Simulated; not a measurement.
# PrBr3: a trial structure relaxed, part 2 of 2

Where does this trial cell of PrBr3 go when cell and atoms are let free?

DFT PBE, scalar-relativistic, plane waves, PAW; 4f electrons in the core of a trivalent norm-conserving potential.

**4. Full relaxation**

The end of the coarse run is made exact in the group found at a tolerance of 0.06 Å and reduced to its primitive cell.

Input file input.yaml:

```yaml
crystal:
  lattice:
    - [6.3210109078, 0.0, 0.0]
    - [-3.1605054539, 5.4741560237, 0.0]
    - [0.0, 0.0, 4.440645483]
  atoms:
    - { symbol: Pr, position: [0.0, 0.0, 0.0] }
    - { symbol: Br, position: [0.5, 0.0, 0.0] }
    - { symbol: Br, position: [0.0, 0.5, 0.0] }
    - { symbol: Br, position: [0.5, 0.5, 0.0] }
basis:
  ecutwfc: 660
kpoints:
  mp_grid: { grid: [12, 12, 10] }
hamiltonian:
  xc: pbe
  pseudopotentials:
    kind: paw
    paw: { Pr: "pseudopotentials/pbe/nc/lanthanide_3plus/Pr.nc.paw" }
scf:
  occupations: { method: gaussian, width: 0.1 }
output:
  forces: true
  stress: true
  eigenvalues: true
  write_density: true
  write_potential: true
  elf: true
  volumetric_format: npy
relax:
  adjacent_minimum: "off"
  f_tol: 0.01
  max_steps: 80
  cell: { stress_tol: 0.05 }
```

Launch:

```bash
dft run input.yaml --threads 1 --pin off --max-ram 2560MiB --backend cpu --events-out ev --progress --plain --runs-dir out
```

Output:

```text
Warning: RAYON_NUM_THREADS=1 ignored (pool sized by the plan → 1); use --threads N
Pr: read from a norm-conserving record beside PAW files; such a site has no one-centre terms, and under a hybrid no exact exchange with its core (scaled_semilocal), whatever hamiltonian.pseudopotentials.frozen_core_exchange says
[... 9 set-up lines as earlier in the session ...]
Crystal: 4 atoms, lattice volume = 153.656 Å³
Basis set: ecut = 660 eV, 5941 PW (Γ), exchange–correlation on 108×108×80 points (8 copies of the dense FFT grid, shifted against one another)
Bands: 20, of which v1, the nominal top of the filled ones, is band 16 counted from 1 (15 counted from 0)
[... 1 set-up line as earlier in the session ...]
Space group: P6/mmm (ITA 191), of the structure as read, at distance tolerance 5.4e-5 Å
k-points: 114 of 1440
[... 4 set-up lines as earlier in the session ...]
Initial density: superposition of atomic densities (chi_scale 0.1, normalization cell, long waves kept (reshape's long-wave potential 0.01 eV rms))
[... 2 set-up lines as earlier in the session ...]
SCF iter   1: F=—  HF=-9357.394875 eV  |F-HF|=—  |Δ(HF+E_count)|=         —  Δρ=5.70e-2  dr2=1.91e1  ethr=3.10e-3  ⟨swp⟩=6.3  Hψ=11041  notcnv=0
preconditioner: auto → LDOS  [metal: Δε(μ)=0.012 eV  Ē_g=5.953 eV  σ=0.100 eV  W_gap=0.07  n_scr=26 (ndim 8)  ℏωp=14.7 eV  f_vac=0.032  D(μ)=4.35/eV (n_scr^D=26)  β→1.0]
SCF iter   2: F=—  HF=-9356.051715 eV  |F-HF|=—  |Δ(HF+E_count)|=    1.34e0  Δρ=4.30e-2  dr2=5.75e0  ethr=3.10e-3  ⟨swp⟩=3.1  Hψ=5707  notcnv=0
preconditioner: auto → Resta (q_TF=auto, 2.101 Å⁻¹)  ε∞=7.9  [insulator: Δε(μ)=0.557 eV  Ē_g=4.831 eV  σ=0.100 eV  W_gap=1.00  n_scr=26 (ndim 8)  ℏωp=12.7 eV  f_vac=0.048  D(μ)=0.00/eV (n_scr^D=0)  ε∞_Penn≈7.9  β→0.5]
SCF iter   3: F=—  HF=-9355.461655 eV  |F-HF|=—  |Δ(HF+E_count)|=   5.90e-1  Δρ=1.45e-2  dr2=7.74e-1  ethr=3.10e-3  ⟨swp⟩=2.2  Hψ=5009  notcnv=0
SCF iter   4: F=—  HF=-9355.444546 eV  |F-HF|=—  |Δ(HF+E_count)|=   1.71e-2  Δρ=3.56e-3  dr2=3.41e-2  ethr=2.42e-3  ⟨swp⟩=3.0  Hψ=4864  notcnv=0
SCF iter   5: F=—  HF=-9355.450279 eV  |F-HF|=—  |Δ(HF+E_count)|=   5.73e-3  Δρ=7.47e-4  dr2=2.04e-3  ethr=1.06e-4  ⟨swp⟩=2.4  Hψ=3628  notcnv=0
SCF iter   6: F=—  HF=-9355.451528 eV  |F-HF|=—  |Δ(HF+E_count)|=   1.25e-3  Δρ=2.51e-4  dr2=2.02e-4  ethr=6.39e-6  ⟨swp⟩=2.1  Hψ=3726  notcnv=0
SCF iter   7: F=—  HF=-9355.451800 eV  |F-HF|=—  |Δ(HF+E_count)|=   2.71e-4  Δρ=4.57e-5  dr2=5.39e-6  ethr=6.31e-7  ⟨swp⟩=2.0  Hψ=3884  notcnv=0
SCF iter   8: F=—  HF=-9355.451870 eV  |F-HF|=—  |Δ(HF+E_count)|=   7.03e-5  Δρ=9.99e-6  dr2=2.99e-7  ethr=1.69e-8  ⟨swp⟩=2.0  Hψ=4084  notcnv=0
SCF iter   9: F=-9355.451871 eV  HF=-9355.451871 eV  |F-HF|=8.84e-9  |Δ(HF+E_count)|=   4.43e-7  Δρ=3.76e-6  dr2=7.89e-8  ethr=3.13e-10  ⟨swp⟩=12.1  Hψ=19700  notcnv=0
SCF 1 converged in 9 iterations: F = -9355.451871 eV  dr2 = 7.89e-8
relax step   1: F+E_penalty+E_count = -9355.45187069 eV  Δ(F+E_penalty+E_count) = +0.000e0 eV  max|allowed force component| = 7.889e-30 eV/Å  Δτ_max = 0.0000 Å  P = -0.273 GPa  Ω = 153.656 Å³  (9 SCF iters, dr2 threshold 1.00e-7 eV, accepted)
Crystal: 4 atoms, lattice volume = 150.674 Å³
Basis set: ecut = 660 eV, 5785 PW (Γ), exchange–correlation on 108×108×80 points (8 copies of the dense FFT grid, shifted against one another)
[... 2 set-up lines as earlier in the session ...]
iter 1 solved again at ethr=1.37e-4 eV; its pass at ethr=3.10e-3 eV (dr2=4.38e-2 eV) is discarded
SCF iter   1: F=—  HF=-9355.462756 eV  |F-HF|=—  |Δ(HF+E_count)|=         —  Δρ=2.66e-3  dr2=4.27e-2  ethr=1.37e-4  ⟨swp⟩=1.4  Hψ=13712  notcnv=0
preconditioner: auto → LDOS  [metal: Δε(μ)=0.011 eV  Ē_g=7.042 eV  σ=0.100 eV  W_gap=0.06  n_scr=26 (ndim 8)  ℏωp=14.8 eV  f_vac=0.057  D(μ)=5.26/eV (n_scr^D=44)  β→1.0]
SCF iter   2: F=—  HF=-9355.451732 eV  |F-HF|=—  |Δ(HF+E_count)|=   1.10e-2  Δρ=1.12e-3  dr2=1.78e-3  ethr=1.33e-4  ⟨swp⟩=2.1  Hψ=2923  notcnv=0
SCF iter   3: F=—  HF=-9355.458342 eV  |F-HF|=—  |Δ(HF+E_count)|=   6.61e-3  Δρ=3.47e-4  dr2=1.48e-4  ethr=5.57e-6  ⟨swp⟩=2.0  Hψ=4383  notcnv=0
SCF iter   4: F=—  HF=-9355.458659 eV  |F-HF|=—  |Δ(HF+E_count)|=   3.17e-4  Δρ=1.26e-4  dr2=2.14e-5  ethr=4.63e-7  ⟨swp⟩=2.0  Hψ=3816  notcnv=0
SCF iter   5: F=—  HF=-9355.458677 eV  |F-HF|=—  |Δ(HF+E_count)|=   1.82e-5  Δρ=2.27e-5  dr2=7.44e-7  ethr=6.68e-8  ⟨swp⟩=2.0  Hψ=3874  notcnv=0
SCF iter   6: F=-9355.458679 eV  HF=-9355.458679 eV  |F-HF|=5.86e-8  |Δ(HF+E_count)|=   1.23e-6  Δρ=3.57e-6  dr2=1.38e-8  ethr=1.25e-9  ⟨swp⟩=12.4  Hψ=20634  notcnv=0
SCF 2 converged in 6 iterations: F = -9355.458679 eV  dr2 = 1.38e-8
relax step   2: F+E_penalty+E_count = -9355.45867858 eV  Δ(F+E_penalty+E_count) = -6.808e-3 eV  max|allowed force component| = 3.155e-30 eV/Å  Δτ_max = 0.0000 Å  P = -0.111 GPa  Ω = 150.674 Å³  energy of the carried Pulay correction = +1.915e-5 eV  (6 SCF iters, dr2 threshold 4.00e-7 eV, accepted)
Crystal: 4 atoms, lattice volume = 145.129 Å³
Basis set: ecut = 660 eV, 5567 PW (Γ), exchange–correlation on 108×108×80 points (8 copies of the dense FFT grid, shifted against one another)
iter 1 solved again at ethr=1.07e-3 eV; its pass at ethr=3.10e-3 eV (dr2=3.42e-1 eV) is discarded
SCF iter   1: F=—  HF=-9355.488775 eV  |F-HF|=—  |Δ(HF+E_count)|=         —  Δρ=7.85e-3  dr2=3.45e-1  ethr=1.07e-3  ⟨swp⟩=1.0  Hψ=15031  notcnv=0
preconditioner: auto → LDOS  [metal: Δε(μ)=0.008 eV  Ē_g=7.076 eV  σ=0.100 eV  W_gap=0.05  n_scr=26 (ndim 8)  ℏωp=15.1 eV  f_vac=0.035  D(μ)=5.87/eV (n_scr^D=44)  β→1.0]
SCF iter   2: F=—  HF=-9355.420573 eV  |F-HF|=—  |Δ(HF+E_count)|=   6.82e-2  Δρ=3.30e-3  dr2=2.68e-2  ethr=1.07e-3  ⟨swp⟩=2.0  Hψ=2776  notcnv=0
SCF iter   3: F=—  HF=-9355.461264 eV  |F-HF|=—  |Δ(HF+E_count)|=   4.07e-2  Δρ=7.75e-4  dr2=1.73e-3  ethr=8.39e-5  ⟨swp⟩=2.0  Hψ=4775  notcnv=0
SCF iter   4: F=—  HF=-9355.462406 eV  |F-HF|=—  |Δ(HF+E_count)|=   1.14e-3  Δρ=2.53e-4  dr2=2.31e-4  ethr=5.39e-6  ⟨swp⟩=2.1  Hψ=3736  notcnv=0
SCF iter   5: F=—  HF=-9355.462503 eV  |F-HF|=—  |Δ(HF+E_count)|=   9.69e-5  Δρ=4.30e-5  dr2=2.90e-6  ethr=7.22e-7  ⟨swp⟩=2.4  Hψ=3552  notcnv=0
SCF iter   6: F=-9355.462511 eV  HF=-9355.462511 eV  |F-HF|=1.87e-7  |Δ(HF+E_count)|=   8.29e-6  Δρ=8.38e-6  dr2=1.47e-7  ethr=8.97e-10  ⟨swp⟩=12.8  Hψ=21570  notcnv=0
SCF 3 converged in 6 iterations: F = -9355.462511 eV  dr2 = 1.47e-7
  Residual-converged pass: ⟨swp⟩=1.0  Hψ=2736  notcnv=0  max |occ|·‖R‖ = 7.0e-9 eV (tolerance 1.0e-8 eV)  dr2=1.47e-7  dr2_onsite=1.06e-9  max |Δocc| = 5.9e-10
relax step   3: F+E_penalty+E_count = -9355.46251128 eV  Δ(F+E_penalty+E_count) = -3.833e-3 eV  max|allowed force component| = 1.065e-29 eV/Å  Δτ_max = 0.0000 Å  P = +0.037 GPa  Ω = 145.129 Å³  energy of the carried Pulay correction = +5.442e-5 eV  (6 SCF iters, dr2 threshold 2.87e-7 eV, accepted)
Crystal: 4 atoms, lattice volume = 146.357 Å³
Basis set: ecut = 660 eV, 5603 PW (Γ), exchange–correlation on 108×108×80 points (8 copies of the dense FFT grid, shifted against one another)
iter 1 solved again at ethr=2.09e-5 eV; its pass at ethr=3.10e-3 eV (dr2=6.70e-3 eV) is discarded
SCF iter   1: F=—  HF=-9355.464060 eV  |F-HF|=—  |Δ(HF+E_count)|=         —  Δρ=1.08e-3  dr2=6.73e-3  ethr=2.09e-5  ⟨swp⟩=2.0  Hψ=14501  notcnv=0
preconditioner: auto → LDOS  [metal: Δε(μ)=0.018 eV  Ē_g=7.225 eV  σ=0.100 eV  W_gap=0.10  n_scr=26 (ndim 8)  ℏωp=15.0 eV  f_vac=0.045  D(μ)=3.81/eV (n_scr^D=26)  β→1.0]
SCF iter   2: F=—  HF=-9355.463231 eV  |F-HF|=—  |Δ(HF+E_count)|=   8.29e-4  Δρ=5.28e-4  dr2=1.60e-3  ethr=2.09e-5  ⟨swp⟩=2.0  Hψ=2782  notcnv=0
SCF iter   3: F=—  HF=-9355.463141 eV  |F-HF|=—  |Δ(HF+E_count)|=   9.05e-5  Δρ=2.22e-4  dr2=1.91e-4  ethr=4.99e-6  ⟨swp⟩=2.2  Hψ=3041  notcnv=0
SCF iter   4: F=—  HF=-9355.463136 eV  |F-HF|=—  |Δ(HF+E_count)|=   4.56e-6  Δρ=5.82e-5  dr2=6.15e-6  ethr=5.98e-7  ⟨swp⟩=1.7  Hψ=3108  notcnv=0
SCF iter   5: F=—  HF=-9355.463198 eV  |F-HF|=—  |Δ(HF+E_count)|=   6.19e-5  Δρ=2.09e-5  dr2=1.83e-6  ethr=1.92e-8  ⟨swp⟩=2.4  Hψ=4037  notcnv=0
SCF iter   6: F=-9355.463198 eV  HF=-9355.463198 eV  |F-HF|=2.01e-8  |Δ(HF+E_count)|=   2.57e-7  Δρ=3.39e-6  dr2=2.82e-8  ethr=1.97e-10  ⟨swp⟩=8.7  Hψ=18173  notcnv=0
SCF 4 converged in 6 iterations: F = -9355.463198 eV  dr2 = 2.82e-8
relax step   4: F+E_penalty+E_count = -9355.46319811 eV  Δ(F+E_penalty+E_count) = -6.868e-4 eV  max|allowed force component| = 1.265e-30 eV/Å  Δτ_max = 0.0000 Å  P = +0.007 GPa  Ω = 146.357 Å³  energy of the carried Pulay correction = +4.653e-5 eV  (6 SCF iters, dr2 threshold 6.31e-8 eV, accepted)
Basis set: ecut = 660 eV, 5603 PW (Γ), exchange–correlation on 108×108×72 points (8 copies of the dense FFT grid, shifted against one another)
[... 1 set-up line as earlier in the session ...]
iter 1 solved again at ethr=3.70e-7 eV; its pass at ethr=3.10e-3 eV (dr2=1.19e-4 eV) is discarded
SCF iter   1: F=—  HF=-9355.463036 eV  |F-HF|=—  |Δ(HF+E_count)|=         —  Δρ=1.26e-5  dr2=4.58e-8  ethr=3.70e-7  ⟨swp⟩=3.9  Hψ=18804  notcnv=0
eigensolver tolerance schedule: the retry pair's looser diagonalisation over-reported the residual by 2588.91 of it (diagonalisation noise at 0.45 of the residual, at the tolerance the schedule requests for it); recorded, not acted on — ethr = c·dr2/N_el stays at c = 1.0e-1
preconditioner: auto → LDOS  [metal: Δε(μ)=0.005 eV  Ē_g=7.197 eV  σ=0.100 eV  W_gap=0.03  n_scr=26 (ndim 8)  ℏωp=15.0 eV  f_vac=0.043  D(μ)=4.40/eV (n_scr^D=32)  β→1.0]
SCF iter   2: F=—  HF=-9355.463135 eV  |F-HF|=—  |Δ(HF+E_count)|=   9.93e-5  Δρ=2.67e-6  dr2=1.17e-8  ethr=1.43e-10  ⟨swp⟩=3.8  Hψ=5903  notcnv=0
SCF iter   3: F=—  HF=-9355.463135 eV  |F-HF|=—  |Δ(HF+E_count)|=   4.76e-9  Δρ=9.54e-7  dr2=1.48e-9  ethr=3.66e-11  ⟨swp⟩=2.3  Hψ=3650  notcnv=0
SCF iter   4: F=—  HF=-9355.463135 eV  |F-HF|=—  |Δ(HF+E_count)|=   1.72e-9  Δρ=5.41e-7  dr2=3.02e-10  ethr=4.62e-12  ⟨swp⟩=2.0  Hψ=3824  notcnv=0
SCF iter   5: F=-9355.463135 eV  HF=-9355.463135 eV  |F-HF|=3.46e-11  |Δ(HF+E_count)|=  3.77e-10  Δρ=1.49e-7  dr2=2.25e-11  ethr=1.00e-12  ⟨swp⟩=5.2  Hψ=13489  notcnv=0
SCF 5 converged in 5 iterations: F = -9355.463135 eV  dr2 = 2.25e-11
relax step   5: F+E_penalty+E_count = -9355.46313536 eV  Δ(F+E_penalty+E_count) = +6.275e-5 eV  max|allowed force component| = 3.813e-30 eV/Å  Δτ_max = 0.0000 Å  P = +0.008 GPa  Ω = 146.357 Å³  stress off target by 2.23e-2 GPa  SCF on the basis re-selected at this cell (its energy is not comparable with the rows above)  (5 SCF iters)
basis re-selected at this cell: Δ(F+E_penalty+E_count) = +6.275e-5 eV, ΔP = +0.001 GPa vs the last step (what re-selecting the basis moved, of the pressure what is left beyond the Pulay correction that the steps carried, after the strain that the cell walked since its last selection, with what the two solves' SCF thresholds leave and, on support functions, any second-order correction that the steps lacked; it is no measure of the basis error at this ecutwfc). The dense FFT grid was sized anew with the basis: this SCF ran on 54×54×36 points, the steps before it on 54×54×40, so part of this shift can come from that change (see relax.cell in the input reference). This SCF's stress stands 2.23e-2 GPa from its target on what of the cell is left free (relax.cell.stress_tol is 5.00e-2 GPa) and its largest allowed force component is 3.81e-30 eV/Å (relax.f_tol is 1.00e-2 eV/Å): within both
SCF converged after 5 iterations
Free energy (F): -9355.463135 eV
Harris-Foulkes:  -9355.463135 eV  (|F-HF|=3.46e-11)
Internal energy: -9355.441133 eV  (E = F + TS)
E sigma→0 (E₀):  -9355.452134 eV
Entropy (-TS):   -0.022002 eV (-5.501 meV/atom)
Fermi energy:    4.507537 eV
--- Per-component energies (eV) ---
  E_band       = -185.231098
  E_kinetic    = 628.743169
  E_local      = -1321.291199  (includes V_loc(G=0)·N_el)
  E_nonlocal   = 273.535616
  E_hartree    = 375.100305
  E_xc         = -1023.819141
  E_vxc        = -481.134027  (∫ρ·V_xc dr)
  E_paw        = -6740.388411  (= ΣΔE_a)
  E_vpaw       = -35.285326  (= ΣTr[D̂ρ^β])
  E_aug_tail   = -0.000000  (compensation charges beyond the density's cutoff)
  E_ewald      = -1547.321471
  E_smearing   = -0.022002  (= −TS)
  E_closure    = -0.000000  (closes the sum)
  Σ components = -9355.463135   (vs F -9355.463135, Δ=0.00e0)
--- Forces (eV/Å), atoms counted from 1 ---
  atom   1  Pr     0.00000000     0.00000000     0.00000000
  atom   2  Br     0.00000000     0.00000000     0.00000000
  atom   3  Br     0.00000000     0.00000000     0.00000000
  atom   4  Br    -0.00000000     0.00000000     0.00000000
  max |Σ_I F_I| component: 5.78e-30 eV/Å
--- Stress (GPa, compression-positive) ---
        0.000373       0.000000      -0.000000
       -0.000000       0.000373      -0.000000
       -0.000000      -0.000000       0.022306
  P = ⅓ Tr σ = 0.0077 GPa (0.077 kbar)
--- Band table (eV; the first three rows and the last of 114) ---
  k-point 0: bands = ["-33.4579", "-15.2510", "-15.2510", "-15.2443", "-10.8263", "-9.6647", "-9.6647", "-0.4175", "0.3785", "0.3785", "1.8883", "3.0396", "3.0396", "3.1395", "3.7493", "4.7219", "4.7219", "6.0394", "6.0394", "6.3518"]
  k-point 1: bands = ["-33.4573", "-15.2577", "-15.2497", "-15.2497", "-10.8194", "-9.6593", "-9.6593", "-0.4048", "0.3917", "0.3917", "1.7378", "2.9585", "2.9585", "3.1454", "3.9853", "4.7264", "4.7264", "6.0539", "6.0539", "6.1815"]
  k-point 2: bands = ["-33.4555", "-15.2925", "-15.2466", "-15.2466", "-10.8011", "-9.6452", "-9.6452", "-0.3713", "0.4274", "0.4274", "1.4089", "2.7573", "2.7573", "3.1608", "4.6148", "4.7383", "4.7383", "5.7941", "5.7941", "6.0909"]
  k-point 113: bands = ["-33.4509", "-15.3814", "-15.2708", "-15.2708", "-10.1085", "-10.1085", "-9.6068", "0.1425", "0.6098", "0.6098", "1.2498", "1.2498", "2.2093", "2.2904", "2.2904", "3.8641", "5.8972", "5.8972", "7.2216", "7.8504"]
--- Relaxed structure (4 steps of the walk, 4 accepted, 1 SCFs on fresh bases) ---
  F+E_penalty+E_count = -9355.46313536 eV   max|allowed force component| = 3.813e-30 eV/Å   (the final SCF, on the basis selected at the relaxed cell)
  cell:  # Å, volume = 146.3573 Å³
    - [6.309195995254749, 0.0, 7.57627678916597e-35]
    - [-3.1545979976273744, 5.463924009345656, -4.639106700843911e-18]
    - [5.322496637431211e-35, -3.763251929058675e-18, 4.2455675521503045]
  atoms:
    - { symbol: Pr, position: [2.4671722189603495e-36, 3.664815209336352e-36, -6.420123009171866e-51] }
    - { symbol: Br, position: [0.5, 7.329630418672704e-37, -5.345529420184391e-51] }
    - { symbol: Br, position: [-2.7755575615628914e-17, 0.49999999999999994, 0.0] }
    - { symbol: Br, position: [0.5, 0.49999999999999994, 0.0] }
```

Wall time 4.1 min (1 thread of Intel Xeon at 2.70GHz, shared host); peak memory 0.87 GiB.

Step by step:

```
step  E - E(step 1) (eV/cell)  largest force component (eV/Å)  pressure (GPa)  volume (Å³)
   1                   0.0000                          0.0000           -0.27       153.66
   2                  -0.0068                          0.0000           -0.11       150.67
   3                  -0.0106                          0.0000            0.04       145.13
   4                  -0.0113                          0.0000            0.01       146.36
   5                  -0.0113                          0.0000            0.01       146.36
```

Step 1 is the start. Step 5 repeats the geometry before it on a plane-wave basis chosen anew for that cell, so its energy need not be comparable with the rows above.

|  | before | after | change |
| --- | --- | --- | --- |
| a (Å) | 6.321 | 6.309 | -0.2 % |
| b (Å) | 6.321 | 6.309 | -0.2 % |
| c (Å) | 4.441 | 4.246 | -4.4 % |
| volume (Å³/atom) | 38.41 | 36.59 | -4.8 % |
| shortest distance (Å) | 3.161 | 3.155 | -0.2 % |
| space group (0.01 Å) | P6/mmm | P6/mmm | same |

Forces and stress were held to the start's 24 operations: a distortion of lower symmetry was not tested.

Density in a lattice plane of the grid's cell (edges 6.31 and 6.31 Å, at 1.000 of the third edge), which holds Pr and Br.

Ten even steps from '0' (0.07 e/Å³) to '9' (1.96 e/Å³):
```
488410013542245310015973
973100013555542100015999
420000012344321000013676
100000001111100000001221
000000000000000000000000
112110000000112211000000
344321000001344421000012
555531000124555531000124
224531001254224531001254
015420002451015420002451
245210013542245210013542
542100013555542100013555
321000012444310000012344
100000011221100000001121
000000000000000000000000
112210000000111110000000
467631000012344321000002
999951000124555531000137
437951001354224531001488
028830012541014521003882
```
Columns run along the first of these edges and rows up along the second, over one cell in 24 and 20 even steps from the bottom left corner. Atoms in the plane (fractional): Pr at (0.00, 0.00), Br at (0.50, 0.00), Br at (1.00, 0.50), Br at (0.50, 0.50).

ELF in the same plane.

Ten even steps from '0' (0.02) to '9' (0.89):
```
279831489830048973149962
998301589976799741159998
962001479999985210148999
311111247887531111124665
135532113331123553111111
788874100012578887410025
999997300158999998521368
757998302699756998413799
003996216994003896226984
005984148950005984148950
048962269830049961269930
799731489965799620389975
986312589999985100379999
752001478887521000147888
111111135532113331123553
356642111113578874211111
999984101258999997410026
989995114799767998510389
226994137984003898413897
017972169940004996127971
```
Columns run along the first of these edges and rows up along the second, over one cell in 24 and 20 even steps from the bottom left corner. Atoms in the plane (fractional): Pr at (0.00, 0.00), Br at (0.50, 0.00), Br at (1.00, 0.50), Br at (0.50, 0.50).

Both are smooth fields of the valence electrons: close to the nuclei they are not physical.

Outside the cores ELF peaks at 0.89 in the shell around Br, 0.8 Å from Br; 0.77 between the atoms, 2.1 Å from Pr.

**5. Variant: occupations.method fermi_dirac, occupations.width 0.01, ecutwfc left out**

Input file input.yaml:

```yaml
crystal:
  lattice:
    - [6.3091959953, 0.0, 0.0]
    - [-3.1545979976, 5.4639240093, 0.0]
    - [0.0, 0.0, 4.2455675522]
  atoms:
    - { symbol: Pr, position: [0.0, 0.0, 0.0] }
    - { symbol: Br, position: [0.5, 0.0, 0.0] }
    - { symbol: Br, position: [0.0, 0.5, 0.0] }
    - { symbol: Br, position: [0.5, 0.5, 0.0] }
kpoints:
  mp_grid: { grid: [12, 12, 10] }
hamiltonian:
  xc: pbe
  pseudopotentials:
    kind: paw
    paw: { Pr: "pseudopotentials/pbe/nc/lanthanide_3plus/Pr.nc.paw" }
scf:
  occupations: { method: fermi_dirac, width: 0.01 }
output:
  forces: true
  eigenvalues: true
  stress: true
```

Launch:

```bash
dft run input.yaml --threads 1 --pin off --max-ram 2560MiB --backend cpu --events-out ev --progress --plain --runs-dir out
```

Output, shortened:

```text
Warning: RAYON_NUM_THREADS=1 ignored (pool sized by the plan → 1); use --threads N
Pr: read from a norm-conserving record beside PAW files; such a site has no one-centre terms, and under a hybrid no exact exchange with its core (scaled_semilocal), whatever hamiltonian.pseudopotentials.frozen_core_exchange says
[...]
[... 4 set-up lines as earlier in the session ...]
[...]
Crystal: 4 atoms, lattice volume = 146.357 Å³
Basis set: ecut = 653.07327 eV, 5519 PW (Γ), exchange–correlation on 108×108×72 points (8 copies of the dense FFT grid, shifted against one another)
Bands: 20, of which v1, the nominal top of the filled ones, is band 16 counted from 1 (15 counted from 0)
[... 1 set-up line as earlier in the session ...]
[...]
SCF converged after 11 iterations
Free energy (F): -9355.452860 eV
[...]
E sigma→0 (E₀):  -9355.452094 eV
Entropy (-TS):   -0.001532 eV (-0.383 meV/atom)
Fermi energy:    4.533294 eV
[...]
--- Forces (eV/Å), atoms counted from 1 ---
  atom   1  Pr     0.00000000     0.00000000     0.00000000
  atom   2  Br     0.00000000    -0.00000000    -0.00000000
  atom   3  Br     0.00000000     0.00000000     0.00000000
  atom   4  Br    -0.00000000    -0.00000000    -0.00000000
[...]
--- Stress (GPa, compression-positive) ---
       -0.031577       0.000000      -0.000000
        0.000000      -0.031577      -0.000000
       -0.000000      -0.000000       0.091742
  P = ⅓ Tr σ = 0.0095 GPa (0.095 kbar)
--- Band table (eV; the first three rows and the last of 114) ---
  k-point 0: bands = ["-33.4869", "-15.2836", "-15.2729", "-15.2729", "-10.8067", "-9.6451", "-9.6451", "-0.3939", "0.3921", "0.3921", "1.9027", "3.0545", "3.0545", "3.1547", "3.7162", "4.7451", "4.7451", "6.0293", "6.0293", "6.3264"]
[...]
```

Run time: 53 s. Hardware: 1 thread of Intel Xeon at 2.70GHz, shared host; peak memory 0.76 GiB.

```csv
run,ending,energy change,pressure (GPa),gap (eV),force (eV/Å),cycles,time
step 4,converged,0,0.0,0.00,0.00,-,4.1 min
variant,converged,0.0 meV/atom (σ→0),0.0,0.00,0.00,11,53 s
```

Changing the smearing and cutoff leaves the energy as it was (0.0 meV/atom).

**6. Outcome**

The summary covers parts 1 to 2. Changes of volume or cell count from the first structure of part 1.

```
                              quantity                                                                       value
symmetry at the end (tolerance 0.05 Å)                                                space group P6/mmm (No. 191)
                     conventional cell  a = 6.309 Å, b = 6.309 Å, c = 4.246 Å, α = 90.00°, β = 90.00°, γ = 120.00°
                                volume                                                               36.59 Å³/atom
              energy over the elements                                                               -0.84 eV/atom
                       gap on the mesh                                                                none (metal)
```

**Reading.** The space group P6/mmm (No. 191) is kept, and the volume per atom grows by 3.5 % from the first guess. It lies below the elements, which doesn't yet make it stable: competing phases were not computed in this session. No finished test with a distortion of lower symmetry is shown, so the end may be a saddle point. The runs treat Pr without spin-orbit coupling. The lanthanide's 4f electrons sit in the core of its potential, so it is trivalent by construction and shows no f bands or moments.

